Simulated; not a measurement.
# RbIn: one candidate structure, part 2 of 2

Where does RbIn go from the start given, LiPd type (P-6m2, No. 187)?

DFT PBE, scalar-relativistic, plane waves, PAW. Earlier steps stand in the parts before.

### 4 Relaxing cell and atoms

The input, input.yaml:

```yaml
crystal:
  lattice:
    - [3.8983622463, 0.0, 0.0]
    - [-1.9491811231, 3.3760807384, 0.0]
    - [0.0, 0.0, 6.313240105]
  atoms:
    - { symbol: Rb, position: [0.6666666667, 0.3333333333, 0.0] }
    - { symbol: In, position: [0.0, 0.0, 0.5] }
basis:
  ecutwfc: 420
kpoints:
  mp_grid: { grid: [18, 18, 10] }
hamiltonian:
  xc: pbe
scf:
  occupations: { method: gaussian, width: 0.1 }
output:
  forces: true
  stress: true
  eigenvalues: true
relax:
  adjacent_minimum: "off"
  f_tol: 0.01
  max_steps: 80
  cell: { stress_tol: 0.05 }
```

Run with:

```bash
dft run input.yaml --threads 1 --pin off --max-ram 2560MiB --backend cpu --events-out ev --progress --plain --runs-dir out
```

Log:

```text
Warning: RAYON_NUM_THREADS=1 ignored (pool sized by the plan → 1); use --threads N
Engine: dft, x86_64-unknown-linux-gnu
Pseudopotentials: kind: paw
Pseudopotential: Rb, paw, valence charge 9, recommended cutoff 420 eV (normal), Rb.paw
Pseudopotential: In, paw, valence charge 13, recommended cutoff 420 eV (normal), In.paw
Functional definition: PBE
  parameter kappa = 0.804
  parameter beta = 0.06672455060314922
  exchange = pbe_x(kappa = kappa, mu = beta*pi^2/3)
  correlation = pbe_c(beta = beta)
Crystal: 2 atoms, lattice volume = 83.090 Å³
Basis set: ecut = 420 eV, 1653 PW (Γ), exchange–correlation on 54×54×90 points (8 copies of the dense FFT grid, shifted against one another)
Bands: 15, of which v1, the nominal top of the filled ones, is band 11 counted from 1 (10 counted from 0)
Symmetry: 12 space group operations
Space group: P-6m2 (ITA 187), of the structure as read, at distance tolerance 4.4e-5 Å
k-points: 222 of 3240 (time reversal used)
Non-local potential: Rb, projectors of the file, l = 0: 3, l = 1: 2, l = 2: 2
Non-local potential: In, projectors of the file, l = 0: 2, l = 1: 2, l = 2: 2, l = 3: 2
PAW form: soft (Blöchl's): semilocal exchange-correlation on the pseudo side does not see the compensation charge
PAW one-centre angular grid: Rb, 110 points (default); XC on 64 Gauss nodes
PAW one-centre angular grid: In, 590 points (default); XC on 64 Gauss nodes
Initial density: superposition of atomic densities (neutral atoms: chi_scale 0, normalization atom), corrected by the library's trained network
Initial wavefunctions: pseudopotential atomic-orbital guess
Functional: x = pbe(κ = 0.804, μ = 0.2195149727645171), c = pbe(β = 0.06672455060314922)
SCF iter   1: F=—  HF=-8864.847167 eV  |F-HF|=—  |Δ(HF+E_count)|=         —  Δρ=3.20e-3  dr2=5.37e-2  ethr=1.77e-3  ⟨swp⟩=6.7  Hψ=20090  notcnv=0
preconditioner: auto → Kerker (q_TF=auto, 2.186 Å⁻¹)  [metal: Δε(μ)=0.008 eV  Ē_g=14.146 eV  σ=0.100 eV  W_gap=0.05  n_scr=22 (ndim 8)  ℏωp=18.2 eV  f_vac=0.000  D(μ)=1.03/eV (n_scr^D=2)]
SCF iter   2: F=—  HF=-8864.840190 eV  |F-HF|=—  |Δ(HF+E_count)|=   6.98e-3  Δρ=2.16e-3  dr2=2.70e-2  ethr=2.44e-4  ⟨swp⟩=1.0  Hψ=5107  notcnv=0
SCF iter   3: F=—  HF=-8864.832760 eV  |F-HF|=—  |Δ(HF+E_count)|=   7.43e-3  Δρ=9.12e-4  dr2=2.64e-3  ethr=1.23e-4  ⟨swp⟩=2.0  Hψ=3627  notcnv=0
SCF iter   4: F=—  HF=-8864.832040 eV  |F-HF|=—  |Δ(HF+E_count)|=   7.20e-4  Δρ=4.06e-4  dr2=2.86e-4  ethr=1.20e-5  ⟨swp⟩=2.1  Hψ=4050  notcnv=0
SCF iter   5: F=—  HF=-8864.832013 eV  |F-HF|=—  |Δ(HF+E_count)|=   2.70e-5  Δρ=1.29e-4  dr2=2.37e-5  ethr=1.30e-6  ⟨swp⟩=2.2  Hψ=4110  notcnv=0
SCF iter   6: F=—  HF=-8864.832013 eV  |F-HF|=—  |Δ(HF+E_count)|=   2.26e-8  Δρ=3.49e-5  dr2=1.81e-6  ethr=1.08e-7  ⟨swp⟩=2.7  Hψ=5675  notcnv=0
SCF iter   7: F=—  HF=-8864.832014 eV  |F-HF|=—  |Δ(HF+E_count)|=   5.86e-7  Δρ=1.02e-5  dr2=1.21e-7  ethr=8.22e-9  ⟨swp⟩=2.5  Hψ=5177  notcnv=0
SCF iter   8: F=-8864.832014 eV  HF=-8864.832014 eV  |F-HF|=6.14e-9  |Δ(HF+E_count)|=   1.23e-7  Δρ=2.49e-6  dr2=7.03e-9  ethr=4.55e-10  ⟨swp⟩=6.8  Hψ=17225  notcnv=0
SCF 1 converged in 8 iterations: F = -8864.832014 eV  dr2 = 7.03e-9
relax step   1: F+E_penalty+E_count = -8864.83201385 eV  Δ(F+E_penalty+E_count) = +0.000e0 eV  max|allowed force component| = 1.388e-17 eV/Å  Δτ_max = 0.0000 Å  P = +0.357 GPa  Ω = 83.090 Å³  (8 SCF iters, dr2 threshold 1.00e-7 eV, accepted)
Crystal: 2 atoms, lattice volume = 83.908 Å³
Initial density: handed on by an earlier stage of this run
Initial wavefunctions: those handed on with the density
iter 1 solved again at ethr=3.79e-7 eV; its pass at ethr=3.10e-3 eV (dr2=8.35e-5 eV) is discarded
SCF iter   1: F=—  HF=-8864.833498 eV  |F-HF|=—  |Δ(HF+E_count)|=         —  Δρ=1.80e-4  dr2=9.45e-5  ethr=3.79e-7  ⟨swp⟩=3.3  Hψ=23538  notcnv=0
preconditioner: auto → Kerker (q_TF=auto, 2.183 Å⁻¹)  [metal: Δε(μ)=0.023 eV  Ē_g=14.056 eV  σ=0.100 eV  W_gap=0.13  n_scr=22 (ndim 8)  ℏωp=18.1 eV  f_vac=0.000  D(μ)=1.03/eV (n_scr^D=2)]
SCF iter   2: F=—  HF=-8864.833482 eV  |F-HF|=—  |Δ(HF+E_count)|=   1.60e-5  Δρ=1.16e-4  dr2=4.01e-5  ethr=3.79e-7  ⟨swp⟩=1.0  Hψ=3365  notcnv=0
SCF iter   3: F=—  HF=-8864.833472 eV  |F-HF|=—  |Δ(HF+E_count)|=   1.00e-5  Δρ=2.59e-5  dr2=2.47e-6  ethr=1.82e-7  ⟨swp⟩=2.0  Hψ=3674  notcnv=0
SCF iter   4: F=-8864.833472 eV  HF=-8864.833472 eV  |F-HF|=1.64e-8  |Δ(HF+E_count)|=   4.79e-7  Δρ=9.51e-6  dr2=1.18e-7  ethr=9.09e-10  ⟨swp⟩=5.1  Hψ=18293  notcnv=0
SCF 2 converged in 4 iterations: F = -8864.833472 eV  dr2 = 1.18e-7
relax step   2: F+E_penalty+E_count = -8864.83347176 eV  Δ(F+E_penalty+E_count) = -1.458e-3 eV  max|allowed force component| = 4.221e-17 eV/Å  Δτ_max = 0.0000 Å  P = +0.240 GPa  Ω = 83.908 Å³  energy of the carried Pulay correction = -6.560e-5 eV  (4 SCF iters, dr2 threshold 2.00e-7 eV, accepted)
Crystal: 2 atoms, lattice volume = 85.769 Å³
Basis set: ecut = 420 eV, 1701 PW (Γ), exchange–correlation on 54×54×90 points (8 copies of the dense FFT grid, shifted against one another)
iter 1 solved again at ethr=2.27e-6 eV; its pass at ethr=3.10e-3 eV (dr2=4.99e-4 eV) is discarded
SCF iter   1: F=—  HF=-8864.835041 eV  |F-HF|=—  |Δ(HF+E_count)|=         —  Δρ=4.19e-4  dr2=5.38e-4  ethr=2.27e-6  ⟨swp⟩=2.2  Hψ=25547  notcnv=0
preconditioner: auto → Kerker (q_TF=auto, 2.175 Å⁻¹)  [metal: Δε(μ)=0.008 eV  Ē_g=14.038 eV  σ=0.100 eV  W_gap=0.05  n_scr=22 (ndim 8)  ℏωp=17.9 eV  f_vac=0.000  D(μ)=1.06/eV (n_scr^D=2)]
SCF iter   2: F=—  HF=-8864.834951 eV  |F-HF|=—  |Δ(HF+E_count)|=   9.02e-5  Δρ=2.71e-4  dr2=2.23e-4  ethr=2.27e-6  ⟨swp⟩=1.0  Hψ=3337  notcnv=0
SCF iter   3: F=—  HF=-8864.834896 eV  |F-HF|=—  |Δ(HF+E_count)|=   5.52e-5  Δρ=7.41e-5  dr2=1.75e-5  ethr=1.01e-6  ⟨swp⟩=2.0  Hψ=3627  notcnv=0
SCF iter   4: F=—  HF=-8864.834894 eV  |F-HF|=—  |Δ(HF+E_count)|=   1.51e-6  Δρ=2.35e-5  dr2=8.39e-7  ethr=7.95e-8  ⟨swp⟩=2.8  Hψ=5186  notcnv=0
SCF iter   5: F=-8864.834894 eV  HF=-8864.834894 eV  |F-HF|=8.76e-9  |Δ(HF+E_count)|=   9.28e-8  Δρ=5.63e-6  dr2=4.07e-8  ethr=7.24e-10  ⟨swp⟩=7.1  Hψ=17805  notcnv=0
SCF 3 converged in 5 iterations: F = -8864.834894 eV  dr2 = 4.07e-8
relax step   3: F+E_penalty+E_count = -8864.83489421 eV  Δ(F+E_penalty+E_count) = -1.422e-3 eV  max|allowed force component| = 1.272e-17 eV/Å  Δτ_max = 0.0000 Å  P = +0.019 GPa  Ω = 85.769 Å³  energy of the carried Pulay correction = -2.107e-4 eV  (5 SCF iters, dr2 threshold 1.59e-7 eV, accepted)
Crystal: 2 atoms, lattice volume = 86.114 Å³
Basis set: ecut = 420 eV, 1725 PW (Γ), exchange–correlation on 54×54×90 points (8 copies of the dense FFT grid, shifted against one another)
iter 1 solved again at ethr=3.11e-7 eV; its pass at ethr=3.10e-3 eV (dr2=6.84e-5 eV) is discarded
SCF iter   1: F=—  HF=-8864.835019 eV  |F-HF|=—  |Δ(HF+E_count)|=         —  Δρ=9.87e-5  dr2=2.58e-5  ethr=3.11e-7  ⟨swp⟩=3.0  Hψ=23604  notcnv=0
preconditioner: auto → Kerker (q_TF=auto, 2.173 Å⁻¹)  [metal: Δε(μ)=0.008 eV  Ē_g=14.018 eV  σ=0.100 eV  W_gap=0.05  n_scr=22 (ndim 8)  ℏωp=17.9 eV  f_vac=0.000  D(μ)=1.07/eV (n_scr^D=2)]
SCF iter   2: F=—  HF=-8864.835014 eV  |F-HF|=—  |Δ(HF+E_count)|=   4.17e-6  Δρ=6.49e-5  dr2=1.08e-5  ethr=1.17e-7  ⟨swp⟩=1.0  Hψ=3336  notcnv=0
SCF iter   3: F=—  HF=-8864.835012 eV  |F-HF|=—  |Δ(HF+E_count)|=   2.46e-6  Δρ=1.69e-5  dr2=6.61e-7  ethr=4.90e-8  ⟨swp⟩=2.0  Hψ=3629  notcnv=0
SCF iter   4: F=—  HF=-8864.835012 eV  |F-HF|=—  |Δ(HF+E_count)|=   1.36e-7  Δρ=6.22e-6  dr2=6.32e-8  ethr=3.00e-9  ⟨swp⟩=2.1  Hψ=5433  notcnv=0
SCF iter   5: F=-8864.835012 eV  HF=-8864.835012 eV  |F-HF|=6.73e-11  |Δ(HF+E_count)|=  1.60e-10  Δρ=1.70e-6  dr2=3.76e-9  ethr=4.90e-11  ⟨swp⟩=6.5  Hψ=16164  notcnv=0
SCF 4 converged in 5 iterations: F = -8864.835012 eV  dr2 = 3.76e-9
relax step   4: F+E_penalty+E_count = -8864.83501188 eV  Δ(F+E_penalty+E_count) = -1.177e-4 eV  max|allowed force component| = 7.517e-18 eV/Å  Δτ_max = 0.0000 Å  P = -0.006 GPa  Ω = 86.114 Å³  energy of the carried Pulay correction = -2.368e-4 eV  (5 SCF iters, dr2 threshold 1.08e-8 eV, accepted)
Crystal: 2 atoms, lattice volume = 86.198 Å³
iter 1 solved again at ethr=2.46e-7 eV; its pass at ethr=3.10e-3 eV (dr2=5.41e-5 eV) is discarded
SCF iter   1: F=—  HF=-8864.835073 eV  |F-HF|=—  |Δ(HF+E_count)|=         —  Δρ=6.51e-5  dr2=6.60e-6  ethr=2.46e-7  ⟨swp⟩=3.1  Hψ=23455  notcnv=0
preconditioner: auto → Kerker (q_TF=auto, 2.173 Å⁻¹)  [metal: Δε(μ)=0.025 eV  Ē_g=14.014 eV  σ=0.100 eV  W_gap=0.14  n_scr=22 (ndim 8)  ℏωp=17.9 eV  f_vac=0.000  D(μ)=1.08/eV (n_scr^D=2)]
SCF iter   2: F=—  HF=-8864.835073 eV  |F-HF|=—  |Δ(HF+E_count)|=   2.50e-7  Δρ=4.18e-5  dr2=2.78e-6  ethr=3.00e-8  ⟨swp⟩=1.2  Hψ=3388  notcnv=0
SCF iter   3: F=—  HF=-8864.835072 eV  |F-HF|=—  |Δ(HF+E_count)|=   4.09e-7  Δρ=8.58e-6  dr2=9.54e-8  ethr=1.26e-8  ⟨swp⟩=2.0  Hψ=3685  notcnv=0
SCF iter   4: F=—  HF=-8864.835072 eV  |F-HF|=—  |Δ(HF+E_count)|=   4.23e-9  Δρ=3.52e-6  dr2=2.10e-8  ethr=4.34e-10  ⟨swp⟩=2.0  Hψ=5455  notcnv=0
SCF iter   5: F=-8864.835072 eV  HF=-8864.835072 eV  |F-HF|=4.26e-10  |Δ(HF+E_count)|=   4.53e-9  Δρ=1.08e-6  dr2=1.64e-9  ethr=4.35e-11  ⟨swp⟩=6.0  Hψ=15385  notcnv=0
SCF 5 converged in 5 iterations: F = -8864.835072 eV  dr2 = 1.64e-9
relax step   5: F+E_penalty+E_count = -8864.83507226 eV  Δ(F+E_penalty+E_count) = -6.038e-5 eV  max|allowed force component| = 3.412e-17 eV/Å  Δτ_max = 0.0000 Å  P = +0.002 GPa  Ω = 86.198 Å³  energy of the carried Pulay correction = -2.430e-4 eV  (5 SCF iters, dr2 threshold 9.58e-9 eV, accepted)
Initial wavefunctions: pseudopotential atomic-orbital guess (no wavefunctions were taken with the density)
iter 1 solved again at ethr=8.84e-7 eV; its pass at ethr=3.10e-3 eV (dr2=1.94e-4 eV) is discarded
SCF iter   1: F=—  HF=-8864.835307 eV  |F-HF|=—  |Δ(HF+E_count)|=         —  Δρ=4.15e-5  dr2=3.11e-7  ethr=8.84e-7  ⟨swp⟩=3.2  Hψ=29435  notcnv=0
eigensolver tolerance schedule: the retry pair's looser diagonalisation over-reported the residual by 624.22 of it (diagonalisation noise at 0.22 of the residual, at the tolerance the schedule requests for it); recorded, not acted on — ethr = c·dr2/N_el stays at c = 1.0e-1
preconditioner: auto → Kerker (q_TF=auto, 2.173 Å⁻¹)  [metal: Δε(μ)=0.027 eV  Ē_g=14.013 eV  σ=0.100 eV  W_gap=0.15  n_scr=22 (ndim 8)  ℏωp=17.9 eV  f_vac=0.000  D(μ)=1.08/eV (n_scr^D=2)]
SCF iter   2: F=—  HF=-8864.835308 eV  |F-HF|=—  |Δ(HF+E_count)|=   5.19e-7  Δρ=1.82e-5  dr2=5.33e-8  ethr=1.41e-9  ⟨swp⟩=3.2  Hψ=7368  notcnv=0
SCF iter   3: F=—  HF=-8864.835308 eV  |F-HF|=—  |Δ(HF+E_count)|=   1.74e-7  Δρ=6.06e-6  dr2=8.66e-9  ethr=2.42e-10  ⟨swp⟩=2.9  Hψ=5266  notcnv=0
SCF iter   4: F=—  HF=-8864.835308 eV  |F-HF|=—  |Δ(HF+E_count)|=   1.61e-8  Δρ=3.87e-7  dr2=1.98e-10  ethr=3.94e-11  ⟨swp⟩=2.9  Hψ=4847  notcnv=0
SCF iter   5: F=—  HF=-8864.835308 eV  |F-HF|=—  |Δ(HF+E_count)|=  8.91e-11  Δρ=1.63e-7  dr2=3.32e-11  ethr=1.00e-12  ⟨swp⟩=8.3  Hψ=20083  notcnv=0
SCF iter   6: F=-8864.835308 eV  HF=-8864.835308 eV  |F-HF|=1.82e-12  |Δ(HF+E_count)|=  1.82e-12  Δρ=3.01e-8  dr2=2.58e-12  ethr=1.00e-12  ⟨swp⟩=6.0  Hψ=14426  notcnv=0
SCF 6 converged in 6 iterations: F = -8864.835308 eV  dr2 = 2.58e-12
relax step   6: F+E_penalty+E_count = -8864.83530789 eV  Δ(F+E_penalty+E_count) = -2.356e-4 eV  max|allowed force component| = 3.874e-17 eV/Å  Δτ_max = 0.0000 Å  P = +0.001 GPa  Ω = 86.198 Å³  stress off target by 7.02e-3 GPa  SCF on the basis re-selected at this cell (its energy is not comparable with the rows above)  (6 SCF iters)
basis re-selected at this cell: Δ(F+E_penalty+E_count) = -2.356e-4 eV, ΔP = -0.001 GPa vs the last step (what re-selecting the basis moved, of the pressure what is left beyond the Pulay correction that the steps carried, after the strain that the cell walked since its last selection, with what the two solves' SCF thresholds leave and, on support functions, any second-order correction that the steps lacked; it is no measure of the basis error at this ecutwfc). This SCF's stress stands 7.02e-3 GPa from its target on what of the cell is left free (relax.cell.stress_tol is 5.00e-2 GPa) and its largest allowed force component is 3.87e-17 eV/Å (relax.f_tol is 1.00e-2 eV/Å): within both
SCF converged after 6 iterations
Free energy (F): -8864.835308 eV
Harris-Foulkes:  -8864.835308 eV  (|F-HF|=1.82e-12)
Internal energy: -8864.829915 eV  (E = F + TS)
E sigma→0 (E₀):  -8864.832612 eV
Entropy (-TS):   -0.005392 eV (-2.696 meV/atom)
Fermi energy:    5.571823 eV
--- Per-component energies (eV) ---
  E_band       = -166.347857
  E_kinetic    = 431.706948
  E_local      = -1966.952361  (includes V_loc(G=0)·N_el)
  E_nonlocal   = 539.339518
  E_hartree    = 699.655161
  E_xc         = -345.322205
  E_vxc        = -235.095834  (∫ρ·V_xc dr)
  E_paw        = -6769.340310  (= ΣΔE_a)
  E_vpaw       = -334.656479  (= ΣTr[D̂ρ^β])
  E_aug_tail   = 0.000025  (compensation charges beyond the density's cutoff)
  E_ewald      = -1453.916690
  E_smearing   = -0.005392  (= −TS)
  E_closure    = 0.000000  (closes the sum)
  Σ components = -8864.835308   (vs F -8864.835308, Δ=0.00e0)
--- Forces (eV/Å), atoms counted from 1 ---
  atom   1  Rb     0.00000000     0.00000000     0.00000000
  atom   2  In    -0.00000000     0.00000000     0.00000000
  max |Σ_I F_I| component: 7.86e-17 eV/Å
--- Stress (GPa, compression-positive) ---
        0.005173       0.000000       0.000000
        0.000000       0.005173       0.000000
        0.000000       0.000000      -0.007021
  P = ⅓ Tr σ = 0.0011 GPa (0.011 kbar)
--- Band table (eV; the first three rows and the last of 222) ---
  k-point 0: bands = ["-22.9634", "-9.0001", "-8.9619", "-8.9619", "-8.9492", "-8.9492", "-7.0229", "-6.8201", "-6.8201", "-0.6707", "5.1895", "5.5505", "9.8518", "9.8518", "11.3385"]
  k-point 1: bands = ["-22.9634", "-9.0004", "-8.9619", "-8.9619", "-8.9493", "-8.9493", "-7.0250", "-6.8200", "-6.8200", "-0.6411", "4.7325", "6.0265", "9.8763", "9.8763", "11.3417"]
  k-point 2: bands = ["-22.9634", "-9.0010", "-8.9619", "-8.9619", "-8.9494", "-8.9494", "-7.0304", "-6.8199", "-6.8199", "-0.5602", "4.1900", "6.6234", "9.9478", "9.9478", "11.3258"]
  k-point 221: bands = ["-22.8932", "-8.9770", "-8.9733", "-8.9588", "-8.9319", "-8.9292", "-7.2922", "-7.2759", "-6.8766", "1.8792", "5.1606", "5.6873", "6.3709", "8.0680", "9.3176"]
--- Relaxed structure (5 steps of the walk, 5 accepted, 1 SCFs on fresh bases) ---
  F+E_penalty+E_count = -8864.83530789 eV   max|allowed force component| = 3.874e-17 eV/Å   (the final SCF, on the basis selected at the relaxed cell)
  cell:  # Å, volume = 86.1984 Å³
    - [3.958851738533431, -2.931540046188387e-11, 0.0]
    - [-1.9794258692413276, 3.4284661754007995, 0.0]
    - [0.0, 0.0, 6.350825400289929]
  atoms:
    - { symbol: Rb, position: [0.6666666666666666, 0.33333333333333326, 0.0] }
    - { symbol: In, position: [-3.700743415524895e-17, -9.127411782787044e-34, 0.5] }
```

Wall time 83 s (1 thread of INTEL XEON PLATINUM 8581C at 2.30GHz (Emerald Rapids), shared host); peak memory 0.68 GiB.

Relaxation path:

| step | energy from step 1 (eV/cell) | largest force component (eV/Å) | pressure (GPa) | volume (Å³) |
| --- | --- | --- | --- | --- |
| 1 | 0.0000 | 0.0000 | 0.36 | 83.09 |
| 2 | -0.0015 | 0.0000 | 0.24 | 83.91 |
| 3 | -0.0029 | 0.0000 | 0.02 | 85.77 |
| 4 | -0.0030 | 0.0000 | -0.01 | 86.11 |
| 5 | -0.0031 | 0.0000 | 0.00 | 86.20 |
| 6 | -0.0033 | 0.0000 | 0.00 | 86.20 |

Step 1 is the start. Step 6 repeats the geometry before it on a plane-wave basis chosen anew for that cell, so its energy need not be comparable with the rows above.

|  | before | after | change |
| --- | --- | --- | --- |
| a (Å) | 3.898 | 3.959 | +1.6 % |
| b (Å) | 3.898 | 3.959 | +1.6 % |
| c (Å) | 6.313 | 6.351 | +0.6 % |
| volume (Å³/atom) | 41.54 | 43.10 | +3.7 % |
| shortest distance (Å) | 3.877 | 3.912 | +0.9 % |
| space group (0.01 Å) | P-6m2 | P-6m2 | same |

The run keeps the 12 symmetry operations of the start, so it could not have lowered the symmetry.

### 5 Results

What follows sums up all 2 parts. Changes of volume or cell count from the first structure of part 1.

Formation energies count from the elements, computed with the same settings in runs not shown here.

```
                          quantity                                                                       value
                              cell  a = 3.959 Å, b = 3.959 Å, c = 6.351 Å, α = 90.00°, β = 90.00°, γ = 120.00°
                       space group                                                             P-6m2 (No. 187)
                            volume                                                               43.10 Å³/atom
                   gap on the mesh                                                                none (metal)
formation energy from the elements                                                              +0.181 eV/atom
```

**Reading.** The space group stayed P-6m2, and from the first guess the volume went from 34.05 to 43.10 Å³/atom. The formation energy of +0.18 eV/atom is positive, so the elements lie lower than this structure; another structure of the compound can lie lower.
